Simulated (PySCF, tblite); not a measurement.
# C₂H₁₃NO₃PSi radical, a radical with neighbours: infrared bands and interaction energy, part 2 of 4

tblite 0.8.0 and PySCF 2.14.0. Atoms count from 0, parts from 1. Earlier steps stand in the parts before.

## 4. Interaction energy: PBE0-D3(BJ)/def2-SVP

Job settings and geometry (Å):

```
{"job": {"kind": "inter", "xc": "PBE0", "basis": "def2-SVP", "disp": "d3bj", "pairs": true}, "charge": 0, "multiplicity": 2, "parts": [{"atoms": "0-11", "charge": 0, "multiplicity": 2}, {"atoms": "12-14", "charge": 0, "multiplicity": 1}, {"atoms": "15-17", "charge": 0, "multiplicity": 1}, {"atoms": "18-20", "charge": 0, "multiplicity": 1}]}
C     -2.416930    -0.144023    -0.369519
N     -1.461784     0.679616    -0.152880
C     -0.272728     0.548352     0.346917
Si     0.760737    -1.022518     0.295866
P      2.873203    -0.316282     0.094286
H     -3.202142     0.152734    -1.044581
H     -2.508535    -1.093145     0.147678
H      0.147224     1.457477     0.762163
H      0.578637    -1.781269     1.551858
H      0.332768    -1.887020    -0.805322
H      3.346791    -0.969166     1.227114
H      3.284271    -1.346140    -0.723004
O      0.190520     2.462612    -2.192734
H      0.790683     2.863064    -1.535726
H     -0.607946     2.226696    -1.710473
O      1.702367     0.240661    -2.138008
H      1.128681     1.034005    -2.245114
H      2.073510     0.042204    -2.998433
O      2.137520     2.916786    -0.323579
H      2.954123     3.395307    -0.477589
H      2.369180     1.974847    -0.312264
```

Method: PBE0-D3(BJ)/def2-SVP interaction energy, counterpoise and uncorrected, gas phase.

Log:

```text
part 1, own basis, geometry of the cluster
coarse grid: 10824 points
cycle   1  E = -765.1248821778  dE =  3.927e-01  |g| = 1.480e-01  |ddm| = 2.440e+00
cycle   2  E = -765.1231715228  dE =  1.711e-03  |g| = 1.788e-01  |ddm| = 4.035e-01
cycle   3  E = -765.1392751808  dE = -1.610e-02  |g| = 4.905e-02  |ddm| = 2.256e-01
cycle   4  E = -765.1403405436  dE = -1.065e-03  |g| = 1.764e-02  |ddm| = 5.301e-02
cycle   5  E = -765.1405977970  dE = -2.573e-04  |g| = 5.112e-03  |ddm| = 2.617e-02
cycle   6  E = -765.1406549732  dE = -5.718e-05  |g| = 2.507e-03  |ddm| = 1.374e-02
cycle   7  E = -765.1406746236  dE = -1.965e-05  |g| = 1.293e-03  |ddm| = 1.010e-02
cycle   8  E = -765.1406780386  dE = -3.415e-06  |g| = 5.648e-04  |ddm| = 4.420e-03
final grid: 94864 points
cycle   9  E = -765.2288925649  dE = -1.430e-05  |g| = 3.879e-03  |ddm| = 1.551e-02
cycle  10  E = -765.2288865100  dE =  6.055e-06  |g| = 5.414e-03  |ddm| = 1.014e-02
cycle  11  E = -765.2289007736  dE = -1.426e-05  |g| = 9.258e-04  |ddm| = 5.577e-03
cycle  12  E = -765.2289012021  dE = -4.285e-07  |g| = 1.557e-04  |ddm| = 9.231e-04
cycle  13  E = -765.2289012321  dE = -2.998e-08  |g| = 7.628e-05  |ddm| = 3.142e-04
cycle  14  E = -765.2289012434  dE = -1.129e-08  |g| = 5.799e-05  |ddm| = 2.162e-04
cycle  15  E = -765.2289012489  dE = -5.529e-09  |g| = 1.995e-05  |ddm| = 1.681e-04
cycle  16  E = -765.2289012500  dE = -1.050e-09  |g| = 5.511e-06  |ddm| = 9.955e-05
cycle  17  E = -765.2289012500  dE = -3.047e-11  |g| = 1.836e-06  |ddm| = 1.193e-05
converged SCF energy = -765.2289012500

part 2, own basis, geometry of the cluster
coarse grid: 2328 points
cycle   1  E = -76.1831065674  dE = -1.382e-02  |g| = 6.496e-01  |ddm| = 1.374e+00
cycle   2  E = -76.1329494138  dE =  5.016e-02  |g| = 8.361e-01  |ddm| = 9.403e-01
cycle   3  E = -76.2613227458  dE = -1.284e-01  |g| = 2.302e-02  |ddm| = 5.529e-01
cycle   4  E = -76.2614157996  dE = -9.305e-05  |g| = 2.770e-03  |ddm| = 1.216e-02
cycle   5  E = -76.2614171099  dE = -1.310e-06  |g| = 3.414e-04  |ddm| = 1.707e-03
final grid: 21952 points
cycle   6  E = -76.2759661471  dE = -7.581e-06  |g| = 2.453e-03  |ddm| = 7.637e-03
cycle   7  E = -76.2759654886  dE =  6.585e-07  |g| = 3.121e-03  |ddm| = 3.460e-03
cycle   8  E = -76.2759672221  dE = -1.733e-06  |g| = 4.350e-05  |ddm| = 1.907e-03
cycle   9  E = -76.2759672225  dE = -4.499e-10  |g| = 7.676e-06  |ddm| = 4.328e-05
converged SCF energy = -76.2759672225

part 3, own basis, geometry of the cluster
coarse grid: 2328 points
cycle   1  E = -76.1825609193  dE = -1.667e-02  |g| = 6.499e-01  |ddm| = 1.371e+00
cycle   2  E = -76.1320337052  dE =  5.053e-02  |g| = 8.374e-01  |ddm| = 9.400e-01
cycle   3  E = -76.2608999233  dE = -1.289e-01  |g| = 2.317e-02  |ddm| = 5.533e-01
cycle   4  E = -76.2609943117  dE = -9.439e-05  |g| = 2.778e-03  |ddm| = 1.219e-02
cycle   5  E = -76.2609956265  dE = -1.315e-06  |g| = 3.411e-04  |ddm| = 1.700e-03
final grid: 21952 points
cycle   6  E = -76.2754055519  dE = -7.793e-06  |g| = 2.470e-03  |ddm| = 7.746e-03
cycle   7  E = -76.2754048772  dE =  6.747e-07  |g| = 3.151e-03  |ddm| = 3.487e-03
cycle   8  E = -76.2754066460  dE = -1.769e-06  |g| = 4.305e-05  |ddm| = 1.922e-03
cycle   9  E = -76.2754066464  dE = -4.436e-10  |g| = 9.438e-06  |ddm| = 4.449e-05
converged SCF energy = -76.2754066464

part 4, own basis, geometry of the cluster
coarse grid: 2328 points
cycle   1  E = -76.1833005132  dE = -8.541e-03  |g| = 6.498e-01  |ddm| = 1.378e+00
cycle   2  E = -76.1348261813  dE =  4.847e-02  |g| = 8.312e-01  |ddm| = 9.336e-01
cycle   3  E = -76.2612775664  dE = -1.265e-01  |g| = 2.283e-02  |ddm| = 5.472e-01
cycle   4  E = -76.2613688043  dE = -9.124e-05  |g| = 2.708e-03  |ddm| = 1.200e-02
cycle   5  E = -76.2613700560  dE = -1.252e-06  |g| = 3.314e-04  |ddm| = 1.666e-03
final grid: 21952 points
cycle   6  E = -76.2760051118  dE = -7.844e-06  |g| = 2.494e-03  |ddm| = 7.886e-03
cycle   7  E = -76.2760044516  dE =  6.602e-07  |g| = 3.159e-03  |ddm| = 3.535e-03
cycle   8  E = -76.2760062219  dE = -1.770e-06  |g| = 4.113e-05  |ddm| = 1.923e-03
cycle   9  E = -76.2760062223  dE = -4.163e-10  |g| = 7.117e-06  |ddm| = 4.348e-05
converged SCF energy = -76.2760062223

part 1, own basis, relaxed alone
coarse grid: 10824 points
cycle   1  E = -765.1273338384  dE =  4.042e-01  |g| = 1.450e-01  |ddm| = 2.442e+00
cycle   2  E = -765.1266442154  dE =  6.896e-04  |g| = 1.706e-01  |ddm| = 3.864e-01
cycle   3  E = -765.1411164121  dE = -1.447e-02  |g| = 4.907e-02  |ddm| = 2.125e-01
cycle   4  E = -765.1421820222  dE = -1.066e-03  |g| = 1.715e-02  |ddm| = 5.209e-02
cycle   5  E = -765.1424207451  dE = -2.387e-04  |g| = 4.988e-03  |ddm| = 2.565e-02
cycle   6  E = -765.1424721228  dE = -5.138e-05  |g| = 2.549e-03  |ddm| = 1.288e-02
cycle   7  E = -765.1424907104  dE = -1.859e-05  |g| = 1.320e-03  |ddm| = 9.409e-03
cycle   8  E = -765.1424945103  dE = -3.800e-06  |g| = 6.727e-04  |ddm| = 4.646e-03
final grid: 94864 points
cycle   9  E = -765.2305024505  dE = -1.406e-05  |g| = 4.019e-03  |ddm| = 1.562e-02
cycle  10  E = -765.2304949969  dE =  7.454e-06  |g| = 5.806e-03  |ddm| = 1.031e-02
cycle  11  E = -765.2305111497  dE = -1.615e-05  |g| = 9.038e-04  |ddm| = 5.714e-03
cycle  12  E = -765.2305115745  dE = -4.248e-07  |g| = 1.751e-04  |ddm| = 9.501e-04
cycle  13  E = -765.2305116132  dE = -3.876e-08  |g| = 8.953e-05  |ddm| = 3.589e-04
cycle  14  E = -765.2305116273  dE = -1.405e-08  |g| = 6.655e-05  |ddm| = 2.390e-04
cycle  15  E = -765.2305116348  dE = -7.521e-09  |g| = 1.886e-05  |ddm| = 2.094e-04
cycle  16  E = -765.2305116357  dE = -9.160e-10  |g| = 6.409e-06  |ddm| = 9.242e-05
converged SCF energy = -765.2305116357

part 2, own basis, relaxed alone
coarse grid: 2328 points
cycle   1  E = -76.1835634158  dE = -2.335e-03  |g| = 6.502e-01  |ddm| = 1.382e+00
cycle   2  E = -76.1370279601  dE =  4.654e-02  |g| = 8.255e-01  |ddm| = 9.261e-01
cycle   3  E = -76.2612804872  dE = -1.243e-01  |g| = 2.261e-02  |ddm| = 5.408e-01
cycle   4  E = -76.2613696433  dE = -8.916e-05  |g| = 2.637e-03  |ddm| = 1.181e-02
cycle   5  E = -76.2613708284  dE = -1.185e-06  |g| = 3.200e-04  |ddm| = 1.617e-03
final grid: 21952 points
cycle   6  E = -76.2759523605  dE = -7.922e-06  |g| = 2.495e-03  |ddm| = 8.202e-03
cycle   7  E = -76.2759517247  dE =  6.358e-07  |g| = 3.144e-03  |ddm| = 3.539e-03
cycle   8  E = -76.2759534737  dE = -1.749e-06  |g| = 3.597e-05  |ddm| = 1.907e-03
cycle   9  E = -76.2759534741  dE = -3.555e-10  |g| = 4.609e-06  |ddm| = 4.279e-05
converged SCF energy = -76.2759534741

part 3, own basis, relaxed alone: E = -76.2759534741 (as before)

part 4, own basis, relaxed alone: E = -76.2759534741 (as before)

cluster
final grid: 160720 points
cycle   1  E = -994.1082023075  dE = -5.915e-02  |g| = 6.550e-02  |ddm| = 8.273e-01
cycle   2  E = -994.1083747202  dE = -1.724e-04  |g| = 7.646e-02  |ddm| = 1.340e-01
cycle   3  E = -994.1107077091  dE = -2.333e-03  |g| = 1.129e-02  |ddm| = 7.035e-02
cycle   4  E = -994.1107484583  dE = -4.075e-05  |g| = 6.947e-03  |ddm| = 1.497e-02
cycle   5  E = -994.1107715508  dE = -2.309e-05  |g| = 2.282e-03  |ddm| = 7.521e-03
cycle   6  E = -994.1107745362  dE = -2.985e-06  |g| = 6.315e-04  |ddm| = 2.739e-03
cycle   7  E = -994.1107751343  dE = -5.981e-07  |g| = 4.443e-04  |ddm| = 1.361e-03
cycle   8  E = -994.1107754881  dE = -3.538e-07  |g| = 2.407e-04  |ddm| = 1.350e-03
cycle   9  E = -994.1107755663  dE = -7.826e-08  |g| = 6.665e-05  |ddm| = 7.370e-04
cycle  10  E = -994.1107755710  dE = -4.626e-09  |g| = 4.866e-05  |ddm| = 1.642e-04
cycle  11  E = -994.1107755728  dE = -1.826e-09  |g| = 1.843e-05  |ddm| = 7.048e-05
cycle  12  E = -994.1107755734  dE = -5.962e-10  |g| = 9.295e-06  |ddm| = 4.954e-05
converged SCF energy = -994.1107755734

part 1 in the basis of the cluster
final grid: 160720 points
cycle   1  E = -765.2319318742  dE = -3.042e-03  |g| = 5.172e-03  |ddm| = 2.245e-01
cycle   2  E = -765.2319545334  dE = -2.266e-05  |g| = 4.654e-03  |ddm| = 1.778e-02
cycle   3  E = -765.2319634431  dE = -8.910e-06  |g| = 2.139e-03  |ddm| = 6.085e-03
cycle   4  E = -765.2319654677  dE = -2.025e-06  |g| = 6.605e-04  |ddm| = 2.199e-03
cycle   5  E = -765.2319657078  dE = -2.401e-07  |g| = 1.103e-04  |ddm| = 7.359e-04
cycle   6  E = -765.2319657255  dE = -1.776e-08  |g| = 7.826e-05  |ddm| = 2.733e-04
cycle   7  E = -765.2319657342  dE = -8.726e-09  |g| = 5.475e-05  |ddm| = 1.999e-04
cycle   8  E = -765.2319657378  dE = -3.599e-09  |g| = 1.582e-05  |ddm| = 1.274e-04
cycle   9  E = -765.2319657384  dE = -6.061e-10  |g| = 4.817e-06  |ddm| = 6.701e-05
converged SCF energy = -765.2319657384

part 2 in the basis of the cluster
final grid: 160720 points
cycle   1  E = -76.2842151234  dE = -8.251e-03  |g| = 3.656e-02  |ddm| = 4.969e-01
cycle   2  E = -76.2841310335  dE =  8.409e-05  |g| = 4.614e-02  |ddm| = 5.373e-02
cycle   3  E = -76.2845164548  dE = -3.854e-04  |g| = 2.678e-03  |ddm| = 3.190e-02
cycle   4  E = -76.2845182379  dE = -1.783e-06  |g| = 2.113e-04  |ddm| = 2.991e-03
cycle   5  E = -76.2845182469  dE = -9.075e-09  |g| = 2.372e-05  |ddm| = 1.798e-04
cycle   6  E = -76.2845182471  dE = -1.571e-10  |g| = 2.841e-06  |ddm| = 2.526e-05
converged SCF energy = -76.2845182471

part 3 in the basis of the cluster
final grid: 160720 points
cycle   1  E = -76.2820773802  dE = -6.671e-03  |g| = 2.872e-02  |ddm| = 3.716e-01
cycle   2  E = -76.2820606994  dE =  1.668e-05  |g| = 3.456e-02  |ddm| = 4.320e-02
cycle   3  E = -76.2822758705  dE = -2.152e-04  |g| = 2.653e-03  |ddm| = 2.421e-02
cycle   4  E = -76.2822774097  dE = -1.539e-06  |g| = 2.852e-04  |ddm| = 2.504e-03
cycle   5  E = -76.2822774261  dE = -1.641e-08  |g| = 2.350e-05  |ddm| = 2.417e-04
cycle   6  E = -76.2822774263  dE = -1.196e-10  |g| = 3.334e-06  |ddm| = 2.074e-05
converged SCF energy = -76.2822774263

part 4 in the basis of the cluster
final grid: 160720 points
cycle   1  E = -76.2821042995  dE = -6.099e-03  |g| = 2.654e-02  |ddm| = 3.821e-01
cycle   2  E = -76.2820999759  dE =  4.324e-06  |g| = 3.145e-02  |ddm| = 4.314e-02
cycle   3  E = -76.2822777792  dE = -1.778e-04  |g| = 2.505e-03  |ddm| = 2.199e-02
cycle   4  E = -76.2822791825  dE = -1.403e-06  |g| = 2.577e-04  |ddm| = 2.667e-03
cycle   5  E = -76.2822791963  dE = -1.371e-08  |g| = 2.220e-05  |ddm| = 2.198e-04
cycle   6  E = -76.2822791964  dE = -1.380e-10  |g| = 1.708e-06  |ddm| = 2.437e-05
converged SCF energy = -76.2822791964

parts 1 and 2 in the basis of the cluster
final grid: 160720 points
cycle   1  E = -841.5190807788  dE = -1.362e-02  |g| = 3.152e-02  |ddm| = 4.891e-01
cycle   2  E = -841.5188664928  dE =  2.143e-04  |g| = 4.303e-02  |ddm| = 6.346e-02
cycle   3  E = -841.5196177830  dE = -7.513e-04  |g| = 6.065e-03  |ddm| = 3.649e-02
cycle   4  E = -841.5196337369  dE = -1.595e-05  |g| = 3.278e-03  |ddm| = 7.539e-03
cycle   5  E = -841.5196404888  dE = -6.752e-06  |g| = 1.135e-03  |ddm| = 4.317e-03
cycle   6  E = -841.5196418862  dE = -1.397e-06  |g| = 4.532e-04  |ddm| = 2.033e-03
cycle   7  E = -841.5196425280  dE = -6.418e-07  |g| = 1.930e-04  |ddm| = 2.181e-03
cycle   8  E = -841.5196425908  dE = -6.278e-08  |g| = 5.796e-05  |ddm| = 6.422e-04
cycle   9  E = -841.5196425974  dE = -6.613e-09  |g| = 2.538e-05  |ddm| = 1.670e-04
cycle  10  E = -841.5196425987  dE = -1.316e-09  |g| = 1.731e-05  |ddm| = 7.137e-05
cycle  11  E = -841.5196425992  dE = -4.629e-10  |g| = 1.165e-05  |ddm| = 5.234e-05
converged SCF energy = -841.5196425992

parts 1 and 3 in the basis of the cluster
final grid: 160720 points
cycle   1  E = -841.5097982148  dE = -1.592e-02  |g| = 5.971e-02  |ddm| = 5.097e-01
cycle   2  E = -841.5087729168  dE =  1.025e-03  |g| = 8.128e-02  |ddm| = 1.443e-01
cycle   3  E = -841.5115774054  dE = -2.804e-03  |g| = 5.931e-03  |ddm| = 7.619e-02
cycle   4  E = -841.5115946857  dE = -1.728e-05  |g| = 2.626e-03  |ddm| = 1.014e-02
cycle   5  E = -841.5115978667  dE = -3.181e-06  |g| = 1.246e-03  |ddm| = 3.427e-03
cycle   6  E = -841.5115986981  dE = -8.314e-07  |g| = 1.923e-04  |ddm| = 1.446e-03
cycle   7  E = -841.5115987462  dE = -4.805e-08  |g| = 1.058e-04  |ddm| = 4.089e-04
cycle   8  E = -841.5115987684  dE = -2.222e-08  |g| = 7.713e-05  |ddm| = 3.196e-04
cycle   9  E = -841.5115987772  dE = -8.780e-09  |g| = 3.736e-05  |ddm| = 2.009e-04
cycle  10  E = -841.5115987790  dE = -1.852e-09  |g| = 1.216e-05  |ddm| = 1.059e-04
cycle  11  E = -841.5115987793  dE = -2.196e-10  |g| = 4.123e-06  |ddm| = 3.784e-05
converged SCF energy = -841.5115987793

parts 1 and 4 in the basis of the cluster
final grid: 160720 points
cycle   1  E = -841.5164721607  dE = -1.384e-02  |g| = 3.274e-02  |ddm| = 4.322e-01
cycle   2  E = -841.5163942853  dE =  7.788e-05  |g| = 4.018e-02  |ddm| = 6.594e-02
cycle   3  E = -841.5170567234  dE = -6.624e-04  |g| = 5.381e-03  |ddm| = 3.560e-02
cycle   4  E = -841.5170671064  dE = -1.038e-05  |g| = 2.911e-03  |ddm| = 7.282e-03
cycle   5  E = -841.5170707905  dE = -3.684e-06  |g| = 9.180e-04  |ddm| = 3.121e-03
cycle   6  E = -841.5170712285  dE = -4.380e-07  |g| = 1.306e-04  |ddm| = 9.883e-04
cycle   7  E = -841.5170712423  dE = -1.384e-08  |g| = 7.233e-05  |ddm| = 2.618e-04
cycle   8  E = -841.5170712478  dE = -5.482e-09  |g| = 4.532e-05  |ddm| = 1.648e-04
cycle   9  E = -841.5170712505  dE = -2.668e-09  |g| = 1.662e-05  |ddm| = 9.341e-05
cycle  10  E = -841.5170712513  dE = -8.697e-10  |g| = 6.815e-06  |ddm| = 7.446e-05
converged SCF energy = -841.5170712513

parts 2 and 3 in the basis of the cluster
final grid: 160720 points
cycle   1  E = -152.5732043348  dE = -2.302e-02  |g| = 5.437e-02  |ddm| = 6.823e-01
cycle   2  E = -152.5731868837  dE =  1.745e-05  |g| = 6.497e-02  |ddm| = 8.388e-02
cycle   3  E = -152.5739410777  dE = -7.542e-04  |g| = 5.440e-03  |ddm| = 4.548e-02
cycle   4  E = -152.5739469962  dE = -5.919e-06  |g| = 2.352e-03  |ddm| = 5.716e-03
cycle   5  E = -152.5739478520  dE = -8.558e-07  |g| = 9.482e-04  |ddm| = 2.185e-03
cycle   6  E = -152.5739480153  dE = -1.633e-07  |g| = 2.886e-05  |ddm| = 6.450e-04
cycle   7  E = -152.5739480155  dE = -2.396e-10  |g| = 9.388e-06  |ddm| = 4.132e-05
converged SCF energy = -152.5739480155

parts 2 and 4 in the basis of the cluster
final grid: 160720 points
cycle   1  E = -152.5744323301  dE = -2.032e-02  |g| = 4.413e-02  |ddm| = 6.954e-01
cycle   2  E = -152.5745607000  dE = -1.284e-04  |g| = 4.784e-02  |ddm| = 7.311e-02
cycle   3  E = -152.5749694831  dE = -4.088e-04  |g| = 5.831e-03  |ddm| = 3.534e-02
cycle   4  E = -152.5749767840  dE = -7.301e-06  |g| = 8.637e-04  |ddm| = 5.530e-03
cycle   5  E = -152.5749769576  dE = -1.736e-07  |g| = 9.204e-05  |ddm| = 9.268e-04
cycle   6  E = -152.5749769586  dE = -1.024e-09  |g| = 6.720e-05  |ddm| = 1.081e-04
cycle   7  E = -152.5749769594  dE = -7.835e-10  |g| = 1.738e-05  |ddm| = 5.501e-05
converged SCF energy = -152.5749769594

parts 3 and 4 in the basis of the cluster
final grid: 160720 points
cycle   1  E = -152.5692839325  dE = -1.413e-02  |g| = 3.245e-02  |ddm| = 5.429e-01
cycle   2  E = -152.5693698634  dE = -8.593e-05  |g| = 3.590e-02  |ddm| = 5.647e-02
cycle   3  E = -152.5696005884  dE = -2.307e-04  |g| = 4.333e-03  |ddm| = 2.618e-02
cycle   4  E = -152.5696047286  dE = -4.140e-06  |g| = 4.833e-04  |ddm| = 4.349e-03
cycle   5  E = -152.5696047662  dE = -3.764e-08  |g| = 2.034e-04  |ddm| = 4.489e-04
cycle   6  E = -152.5696047734  dE = -7.200e-09  |g| = 4.653e-05  |ddm| = 1.562e-04
cycle   7  E = -152.5696047738  dE = -4.182e-10  |g| = 4.589e-06  |ddm| = 3.844e-05
converged SCF energy = -152.5696047738

Interaction energy (kcal/mol)
  counterpoise      -23.791
  uncorrected       -39.338
  dispersion part    -5.132
  deformation         1.326
  binding           -22.465

Decomposition of the uncorrected value (kcal/mol)
  electrostatic     -46.201
  Pauli              50.729
  orbital           -38.733
  dispersion         -5.132

Charge of each part in the cluster: -0.027 0.005 0.012 0.010

Pairs (kcal/mol): 1-2 -3.156, 1-3 -0.028, 1-4 -2.940, 2-3 -4.899, 2-4 -5.526, 3-4 -3.471
  two-body sum -20.020, many-body rest -3.771
```

Wall time 3.3 min (1 thread of Arm Neoverse V2, shared host); peak memory 0.63 GiB.

Contacts at this geometry (a selection, picked against the atoms' radii; other short pairs can be missing):

```tsv
atoms	distance (Å)	kind (by distance and angle)	angle (°)
H16···O12	1.71	hydrogen bond	172
H13···O18	1.81	hydrogen bond	157
P4···O15	2.58	pnictogen bond	164
Si3···O15	2.90	tetrel bond	168
H20···P4	2.38	hydrogen bond	171
H14···N1	2.36	hydrogen bond	142
```

The decomposition goes in steps from the parts' own densities: electrostatics between them unchanged, then the rise on making their orbitals orthogonal (called Pauli here; it holds the exchange-correlation between the parts too, so it can be small or negative at long range), then orbital relaxation, then the dispersion term. Charges of the parts share the cluster's density out in proportion to the parts' own densities.

The SCF energies in the log hold no dispersion term; the tabulated energies do.

The parts:

```tsv
part	SMILES	deformation (kcal/mol)	HOMO alone (eV)	charge in the cluster (e)
1	[CH2]/N=C\[SiH2]P	1.02	-5.55	-0.027
2	O	-0.01	-8.28	0.005
3	O	0.34	-8.28	0.012
4	O	-0.03	-8.28	0.010
```

A deformation below zero shows that the part was relaxed at another level.

0.36 electrons are displaced on forming the cluster; the change lies nearest to O12, O15 about 12 % each; P4 12 %; H16 9 %; O18 7 %.

[end of part 2 of 4]
